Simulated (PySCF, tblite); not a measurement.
**C₆H₁₂BNO₂: geometry, infrared bands and NMR shifts**

Aim: predict the infrared bands and NMR shifts of C₆H₁₂BNO₂ (`NC[C@]12C[C@](B(O)O)(C1)C2`).

The runs use tblite 0.8.0 and PySCF 2.14.0, with density-fitted response routines of our own; the level of theory stands in each step. All values are computed, except where a source is named. Atoms are numbered from 0 throughout.

**1. The starting structure**

22 atoms, charge 0, multiplicity 1; geometry from: force field or distance geometry start.

Bonds of the start (Å): N0–C1 1.44, C1–C2 1.54, C2–C3 1.54, C3–C4 1.54, C4–B5 1.59, B5–O6 1.46, B5–O7 1.47, C4–C8 1.54, C4–C9 1.53, C8–C2 1.53, C9–C2 1.52, N0–H10 1.04, N0–H11 1.04, C1–H12 1.12, C1–H13 1.11, C3–H14 1.12, C3–H15 1.09, O6–H16 0.99, O7–H17 0.99, C8–H18 1.11, C8–H19 1.11, C9–H20 1.12, C9–H21 1.11.

**2. Relaxing the molecule with GFN2-xTB**

What the job is given:

```
{"job": {"kind": "relax", "xc": "GFN2-xTB", "basis": "xTB"}, "charge": 0, "multiplicity": 1}
N     -3.066500     0.642700    -0.608700
C     -2.298700     0.132400     0.503000
C     -0.795000     0.048500     0.176400
C      0.077500     1.255800    -0.213400
C      0.903200    -0.049200    -0.173400
B      2.457800    -0.136100    -0.498000
O      2.942000    -0.958600    -1.604200
O      3.419800     0.624600     0.320000
C     -0.191600    -0.791900    -0.955400
C      0.257400    -0.454300     1.157600
H     -2.722500     1.595300    -0.858800
H     -2.935200     0.020400    -1.434600
H     -2.664900    -0.885500     0.787800
H     -2.429800     0.787900     1.391800
H      0.284100     1.990200     0.612300
H     -0.105300     1.695800    -1.199300
H      3.102800    -1.848300    -1.193000
H      3.655400    -0.000100     1.053500
H     -0.235600    -1.892700    -0.814700
H     -0.384000    -0.428100    -1.989400
H      0.476200     0.214200     2.030300
H      0.242400    -1.543600     1.380000
```

The run is started by

```bash
OMP_NUM_THREADS=1 python probes_run.py task.json out
```

The driver reads the jobs from task.json and runs them one after another.

Log:

```text
step      E/eV     max force
  0    -849.01848    3.975
  1    -849.58237    1.585
  2    -849.77393    0.548
  3    -849.81633    0.517
  4    -849.84687    0.397
  5    -849.86045    0.353
  6    -849.88552    0.509
  7    -849.92219    0.775
  8    -849.96391    0.740
  9    -850.00263    0.530
 10    -850.04284    0.520
 11    -850.09776    0.875
 12    -850.17398    1.942
 13    -850.19334    1.955
 14    -850.36188    1.411
 15    -850.44134    1.444
 16    -850.48707    0.948
 17    -850.55083    0.630
 18    -850.62075    0.853
 19    -850.66338    0.666
 20    -850.70727    0.521
 21    -850.73373    0.337
 22    -850.75841    0.530
 23    -850.77816    0.306
 24    -850.79353    0.258
 25    -850.80984    0.250
 26    -850.82283    0.267
 27    -850.83531    0.196
 28    -850.84144    0.198
 29    -850.84525    0.156
 30    -850.84861    0.108
 31    -850.85166    0.104
 32    -850.85398    0.084
 33    -850.85584    0.121
 34    -850.85752    0.114
 35    -850.85932    0.112
 36    -850.86150    0.105
 37    -850.86415    0.100
 38    -850.86716    0.121
 39    -850.87016    0.137
 40    -850.87292    0.107
 41    -850.87533    0.086
 42    -850.87727    0.087
 43    -850.87893    0.099
 44    -850.88060    0.105
 45    -850.88231    0.094
 46    -850.88382    0.118
 47    -850.88491    0.062
 48    -850.88576    0.077
 49    -850.88642    0.053
 50    -850.88706    0.043
 51    -850.88744    0.042
 52    -850.88789    0.058
 53    -850.88832    0.060
 54    -850.88892    0.047
 55    -850.88962    0.049
 56    -850.89033    0.052
 57    -850.89096    0.047
 58    -850.89150    0.045
 59    -850.89199    0.045
 60    -850.89243    0.043
 61    -850.89284    0.045
 62    -850.89331    0.048
 63    -850.89388    0.065
 64    -850.89452    0.070
 65    -850.89508    0.082
 66    -850.89549    0.067
 67    -850.89577    0.038
 68    -850.89597    0.035
 69    -850.89611    0.018
 70    -850.89620    0.020
 71    -850.89625    0.019
 72    -850.89629    0.013
 73    -850.89633    0.013
 74    -850.89637    0.012
 75    -850.89641    0.017
 76    -850.89644    0.017
 77    -850.89647    0.012
 78    -850.89649    0.011
 79    -850.89651    0.013
 80    -850.89652    0.013
 81    -850.89654    0.009
```

Relaxation path: (not every step is listed)

| step | energy from step 0 (eV) | largest force (eV/Å) |
| --- | --- | --- |
| 0 | 0.0000 | 3.9754 |
| 1 | -0.5639 | 1.5854 |
| 2 | -0.7554 | 0.5476 |
| 3 | -0.7979 | 0.5171 |
| 4 | -0.8284 | 0.3971 |
| 5 | -0.8420 | 0.3525 |
| 6 | -0.8670 | 0.5091 |
| 7 | -0.9037 | 0.7749 |
| 8 | -0.9454 | 0.7399 |
| 14 | -1.3434 | 1.4110 |
| 20 | -1.6888 | 0.5212 |
| 26 | -1.8043 | 0.2671 |
| 32 | -1.8355 | 0.0843 |
| 38 | -1.8487 | 0.1209 |
| 44 | -1.8621 | 0.1054 |
| 50 | -1.8686 | 0.0432 |
| 56 | -1.8718 | 0.0522 |
| 62 | -1.8748 | 0.0482 |
| 68 | -1.8775 | 0.0354 |
| 74 | -1.8779 | 0.0120 |
| 76 | -1.8780 | 0.0169 |
| 77 | -1.8780 | 0.0116 |
| 78 | -1.8780 | 0.0112 |
| 79 | -1.8780 | 0.0129 |
| 80 | -1.8780 | 0.0132 |
| 81 | -1.8781 | 0.0094 |

Distances of close pairs at the start and the end, largest changes first:

```
  bond  before (Å)  after (Å)  change (Å)
 B5–O7       1.474      1.355      -0.119
 B5–O6       1.461      1.354      -0.107
C3–H14       1.124      1.088      -0.037
O6–H16       0.993      0.958      -0.035
O7–H17       0.992      0.958      -0.034
C9–H20       1.121      1.087      -0.033
N0–H10       1.043      1.015      -0.028
N0–H11       1.042      1.015      -0.027
```

The next job starts from the end point, and lists it.

**3. Infrared spectrum with GFN2-xTB**

What the job is given:

```
{"job": {"kind": "ir", "xc": "GFN2-xTB", "basis": "xTB"}, "charge": 0, "multiplicity": 1}
N     -3.148606     0.731394    -0.674229
C     -2.404162     0.222774     0.468083
C     -0.920396     0.045815     0.219593
C      0.098748     1.143124    -0.133297
C      0.919771    -0.172665    -0.093168
B      2.473655    -0.340477    -0.328534
O      2.893049    -1.189174    -1.297173
O      3.313917     0.376220     0.456408
C     -0.254379    -0.820519    -0.865013
C      0.128222    -0.504702     1.199671
H     -2.773436     1.633484    -0.950468
H     -3.033581     0.101138    -1.461937
H     -2.841934    -0.740362     0.749822
H     -2.551069     0.919180     1.299987
H      0.322979     1.877011     0.637481
H      0.004658     1.618624    -1.108595
H      3.838303    -1.283367    -1.424520
H      4.255054     0.268614     0.311963
H     -0.359726    -1.899029    -0.770241
H     -0.378907    -0.509808    -1.900931
H      0.354207     0.100464     2.074372
H      0.053224    -1.558352     1.460432
```

Log:

```text
mode    cm-1     km/mol
  1      -9.2      0.10
  2      54.1      0.91
  3      90.0      1.26
  4     108.8      0.79
  5     190.6      8.90
  6     244.4     32.87
  7     307.5      8.74
  8     329.2     16.27
  9     395.0      5.72
 10     429.9      4.64
 11     529.7     27.08
 12     532.4      6.32
 13     558.4     11.87
 14     569.5     55.61
 15     579.9     31.06
 16     609.3    285.89
 17     685.0      2.55
 18     843.9      5.02
 19     882.3     10.62
 20     904.3     31.37
 21     921.4    219.11
 22     935.1      1.00
 23     945.5      0.02
 24     954.3    101.64
 25     978.3      0.05
 26     987.1    185.46
 27    1045.8      0.55
 28    1055.1      0.98
 29    1060.2      1.74
 30    1065.6      0.70
 31    1109.7      4.28
 32    1113.1      4.72
 33    1119.9      0.75
 34    1147.6      0.42
 35    1151.5      0.15
 36    1166.6      7.51
 37    1202.0    102.48
 38    1213.8      6.84
 39    1253.4    474.39
 40    1302.6      4.89
 41    1312.6     15.02
 42    1313.4     28.27
 43    1373.4     85.02
 44    1468.9      0.46
 45    1491.3      1.59
 46    1495.5      2.46
 47    1539.4      4.12
 48    1572.9     25.30
 49    2943.4     37.63
 50    2953.0     40.65
 51    2980.5     17.15
 52    2991.5    118.37
 53    2997.2     36.49
 54    3004.0    106.69
 55    3005.9     60.33
 56    3009.2     64.61
 57    3379.2      9.75
 58    3409.2      9.23
 59    3592.6      2.92
 60    3596.9      1.46
```

Which atoms move in the most intense modes:

```
cm⁻¹  km/mol                                 atoms
 609   285.9           B5 48 %, H16 14 %, H17 13 %
 921   219.1                    H16 37 %, H17 36 %
 954   101.6  O6 19 %, O7 19 %, H16 17 %, H17 16 %
 987   185.5           N0 29 %, H10 22 %, H11 21 %
1202   102.5                               B5 28 %
1253   474.4             B5 71 %, O6 13 %, O7 13 %
2992   118.4                    H19 51 %, H15 29 %
3004   106.7          H14 50 %, H21 18 %, H18 12 %
```

**4. NMR shieldings: PBE0/pcSseg-1**

Settings changed since step 3:

```diff
@@ -1,2 +1,2 @@
-{"job": {"kind": "ir", "xc": "GFN2-xTB", "basis": "xTB"}, "charge": 0, "multiplicity": 1}
+{"job": {"kind": "nmr", "xc": "PBE0", "basis": "pcSseg-1"}, "charge": 0, "multiplicity": 1}
 N     -3.148606     0.731394    -0.674229
```

Level: GIAO PBE0/pcSseg-1 NMR shielding, non-relativistic, gas phase.

Log:

```text
coarse grid: 18280 points
cycle   1  E = -465.1157119893  dE =  1.691e+00  |g| = 9.285e-01  |ddm| = 4.221e+00
cycle   2  E = -465.0120982046  dE =  1.036e-01  |g| = 1.220e+00  |ddm| = 1.678e+00
cycle   3  E = -465.2818523509  dE = -2.698e-01  |g| = 6.733e-02  |ddm| = 9.513e-01
cycle   4  E = -465.2826142952  dE = -7.619e-04  |g| = 2.815e-02  |ddm| = 7.513e-02
cycle   5  E = -465.2827804317  dE = -1.661e-04  |g| = 8.638e-03  |ddm| = 2.958e-02
cycle   6  E = -465.2827957528  dE = -1.532e-05  |g| = 2.275e-03  |ddm| = 9.389e-03
cycle   7  E = -465.2827968398  dE = -1.087e-06  |g| = 4.703e-04  |ddm| = 1.935e-03
final grid: 176328 points
cycle   8  E = -465.3587498946  dE = -6.864e-05  |g| = 1.099e-02  |ddm| = 5.220e-02
cycle   9  E = -465.3587305117  dE =  1.938e-05  |g| = 1.467e-02  |ddm| = 2.162e-02
cycle  10  E = -465.3587776166  dE = -4.710e-05  |g| = 9.876e-04  |ddm| = 1.217e-02
cycle  11  E = -465.3587778076  dE = -1.910e-07  |g| = 2.851e-04  |ddm| = 1.005e-03
cycle  12  E = -465.3587778234  dE = -1.583e-08  |g| = 7.776e-05  |ddm| = 2.750e-04
cycle  13  E = -465.3587778246  dE = -1.224e-09  |g| = 2.428e-05  |ddm| = 9.184e-05
cycle  14  E = -465.3587778247  dE = -1.161e-10  |g| = 5.553e-06  |ddm| = 2.471e-05
converged SCF energy = -465.3587778247

GIAO shielding tensors (ppm)
atom      isotropic    diamagn.    paramagn.     s11        s22        s33       span
  0 N      239.658     318.541     -78.882    205.771    253.113    260.091     54.320
  1 C      136.121     239.586    -103.465    114.441    137.812    156.110     41.669
  2 C      141.386     255.213    -113.827    121.788    123.673    178.696     56.908
  3 C      137.608     251.672    -114.065    125.807    130.912    156.104     30.297
  4 C      160.013     256.297     -96.284    149.063    151.893    179.083     30.020
  5 B       74.898     194.375    -119.477     60.939     70.064     93.691     32.752
  6 O      214.593     384.362    -169.769    129.661    256.142    257.975    128.314
  7 O      218.389     384.400    -166.011    130.113    261.136    263.916    133.803
  8 C      139.814     252.223    -112.410    128.629    132.007    158.805     30.176
  9 C      134.912     252.465    -117.554    125.542    128.719    150.475     24.933
 10 H       31.260      32.620      -1.359     24.791     29.076     39.914     15.123
 11 H       31.268      32.542      -1.274     24.747     29.127     39.931     15.184
 12 H       29.032      28.591       0.441     23.475     29.427     34.195     10.720
 13 H       29.021      28.592       0.430     23.474     29.450     34.141     10.668
 14 H       30.398      33.686      -3.288     26.813     28.033     36.348      9.535
 15 H       30.187      33.982      -3.795     27.275     27.975     35.310      8.034
 16 H       28.469      29.145      -0.676     22.887     23.236     39.285     16.398
 17 H       28.481      29.136      -0.655     22.867     23.219     39.357     16.490
 18 H       30.532      33.860      -3.328     27.209     27.798     36.590      9.381
 19 H       30.166      34.215      -4.050     26.984     28.270     35.244      8.260
 20 H       30.165      33.536      -3.370     27.089     27.683     35.724      8.634
 21 H       30.338      33.487      -3.149     27.129     27.801     36.085      8.956
```

It took 75 s on 1 thread of Arm Neoverse V1, shared host; peak memory 1.1 GiB.

The references, computed at this level on geometries of the same kind, shield at (ppm): ¹H TMS 31.72, ¹³C TMS 186.9, ¹⁵N NH3 267.7, ¹⁷O H2O 336.1, ¹¹B BF3·OEt2 100.1. Their shielding less the atom's gives the shift. The references are single molecules in the gas phase, so shifts against H2O, NH3, PH3, H3PO4 or CFCl3 are not on the usual liquid scales and can be off by tens of ppm. Atoms listed in one row are averaged.

```
                       atoms                               environment  σ (ppm)  δ (ppm)  δ scaled to CDCl3
                          C1                       sp3 CH2 bonded to N    136.1     50.8               47.7
                  C3, C8, C9                         sp3 CH2 in a ring    137.4     49.5               46.4
                          C2           quaternary sp3 carbon in a ring    141.4     45.5               42.5
                          C4  fully substituted sp3 carbon bonded to B    160.0     26.9               24.4
                    H16, H17         hydrogen on an oxygen bonded to B    28.48     3.24                  –
                    H12, H13        hydrogen on an sp3 CH2 bonded to N    29.03     2.69               2.64
H14, H15, H18, H19, H20, H21          hydrogen on an sp3 CH2 in a ring    30.30     1.42               1.44
                    H10, H11             hydrogen on an amine nitrogen    31.26     0.45                  –
                          N0                            amine nitrogen    239.7     28.1                  –
                          B5                    boron bonded to C, 2 O     74.9     25.2                  –
                      O6, O7                     oxygen bonded to B, H    216.5    119.6                  –
```

The scaled column applies a straight-line fit of computed shieldings to shifts measured in CDCl3 (root-mean-square error 0.16 ppm for H, 1.9 ppm for C).

The run also stored atomic charges by several schemes (e):

| atoms | Mulliken | IAO | Hirshfeld | ESP fit |
| --- | --- | --- | --- | --- |
| N0 | -0.45 | -0.57 | -0.24 | -1.01 |
| C1 | 0.10 | -0.16 | -0.03 | 0.37 |
| C2 | -0.43 | 0.04 | 0.02 | 0.21 |
| C3, C8, C9 | -0.06 | -0.26 | -0.08 | -0.48 |
| C4 | -0.42 | -0.09 | -0.05 | 0.41 |
| B5 | 0.51 | 0.49 | 0.24 | 0.58 |
| O6, O7 | -0.40 | -0.54 | -0.26 | -0.73 |

Mayer bond orders: N0–C1 1.05, C1–C2 1.02, C2–C3 0.93, C3–C4 0.94, C4–B5 0.91, B5–O6 1.28, B5–O7 1.28, C4–C8 0.94, C4–C9 0.94, C8–C2 0.93, C9–C2 0.93.

Ring of atoms C2, C3, C4, C8: NICS(0) -12.0, NICS(1) -17.6, NICS(1)zz -12.0 ppm (means of both faces; NICS(1) differs between them: -30.1 and -5.0).

The two faces differ (NICS(1)zz -2.8 and -21.1 ppm).

In rings of three or four atoms NICS is ruled by the nearby σ bonds, so it says little on aromaticity.

Ring of atoms C2, C3, C4, C9: NICS(0) -11.4, NICS(1) -17.9, NICS(1)zz -13.0 ppm (means of both faces; NICS(1) differs between them: -31.4 and -4.3).

The two faces differ (NICS(1)zz -2.6 and -23.4 ppm).

In rings of three or four atoms NICS is ruled by the nearby σ bonds, so it says little on aromaticity.

**5. Results**

| quantity | value |
| --- | --- |
| strongest single infrared mode (GFN2-xTB) | 1253 cm⁻¹, 474 km/mol |
| zero-point energy (GFN2-xTB) | 114.4 kcal/mol |
| ¹³C shifts against TMS (PBE0/pcSseg-1, means over atoms taken as alike) | 50.8, 49.5, 45.5, 26.9 ppm |
| ¹H shifts against TMS (PBE0/pcSseg-1, means over atoms taken as alike) | 3.24, 2.69, 1.42, 0.45 ppm |
| ¹⁵N shifts against NH3 (PBE0/pcSseg-1) | 28.1 ppm |
| ¹¹B shifts against BF3·OEt2 (PBE0/pcSseg-1) | 25.2 ppm |
| ¹⁷O shifts against H2O (PBE0/pcSseg-1, means over atoms taken as alike) | 119.6 ppm |

**Reading.** Relaxing lowered the energy by 1.878 eV in 81 steps; the close pair that moved most is B5–O7, from 1.474 to 1.355 Å. The lowest mode is slightly imaginary (9i cm⁻¹), a soft motion within the noise of the Hessian, so the minimum is not strictly shown. The strongest single mode, at 1253 cm⁻¹, moves mainly B5. GFN2-xTB is a fitted tight-binding method: band positions and strengths are rough. Its intensities can rank the bands wrongly. C1 (sp3 CH2 bonded to N) lies farthest downfield among carbon, at 50.8 ppm; pulled downfield by the heteroatom. At PBE0/pcSseg-1: The largest span, 131 ppm, is at O6, O7, where the paramagnetic term is -168 ppm.
